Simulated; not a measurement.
# TaSe2: the cost of one run

Computed with an electronic-structure code (DFT PBE, scalar-relativistic, plane waves, PAW, unless a step names another level, unless a step's input says otherwise).

4 further runs of the same task are left out: 2 that didn't finish, 2 set aside as unsound or not needed. Runs told in other sessions of the task aren't counted.

**1. Starting point**

The structure is hexagonal, space group P-6m2 (No. 187). Conventional cell: a = 3.472 Å, b = 3.472 Å, c = 30.336 Å, α = 90.00°, β = 90.00°, γ = 120.00°. Ta (site symmetry -6m2) is surrounded by 6 Se at 2.61 Å. Around Se (site symmetry 3m) lie 3 Ta at 2.61 Å.

Structure file:

```
Ta Se
1.0
     3.47173    0.00000    0.00000
    -1.73586    3.00660    0.00000
     0.00000    0.00000   30.33619
Ta Se
1 2
Direct
  0.66667 0.33333 0.30060
  0.33333 0.66667 0.35584
  0.33333 0.66667 0.24537
```

The cell was relaxed beforehand at this level, from a generated guess; it is a trial structure. At a tolerance of 0.05 Å it has layer group p-6m2 (No. 78); it has 3.48 Å²/atom, an uncorrected energy of -0.82 eV/atom over the elements.

Only a and b are periodic; c spans vacuum, so the box's volume, pressure and space group aren't properties of the sheet.

**2. Electronic structure at the relaxed geometry**

The input, input.yaml:

```yaml
crystal:
  lattice:
    - [3.4717282061, 0.0, 0.0]
    - [-1.735864103, 3.0066048215, 0.0]
    - [0.0, 0.0, 30.33619]
  atoms:
    - { symbol: Ta, position: [0.6666666667, 0.3333333333, 0.300603] }
    - { symbol: Se, position: [0.3333333333, 0.6666666667, 0.355837] }
    - { symbol: Se, position: [0.3333333333, 0.6666666667, 0.245369] }
  periodic: [true, true, false]
basis:
  ecutwfc: 420
kpoints:
  mp_grid: { grid: [18, 18, 1] }
  band_path:
    path:
      - [0.0, 0.0, 0.0]
      - [0.5, 0.0, 0.0]
      - [0.33333333, 0.33333333, 0.0]
      - [0.0, 0.0, 0.0]
    npoints: 14
hamiltonian:
  xc: pbe
scf:
  occupations: { method: gaussian, width: 0.1 }
  n_extra_bands: 7
output:
  forces: true
  stress: true
  eigenvalues: true
  populations: true
  dos: { projected: true, de: 0.02, nscf_kmesh: { grid: [22, 22, 1] } }
  bader: true
  write_density: true
  write_potential: true
  elf: true
  volumetric_format: npy
```

Launch:

```bash
$ dft run input.yaml --threads 1 --pin off --max-ram 3072MiB --backend cpu --events-out ev --progress --plain --runs-dir out
```

**Question.** How long does this run take on 1 thread of Arm Neoverse V2, shared host, and how much memory does it need?

About 2.4 min, with a peak of 0.71 GiB.
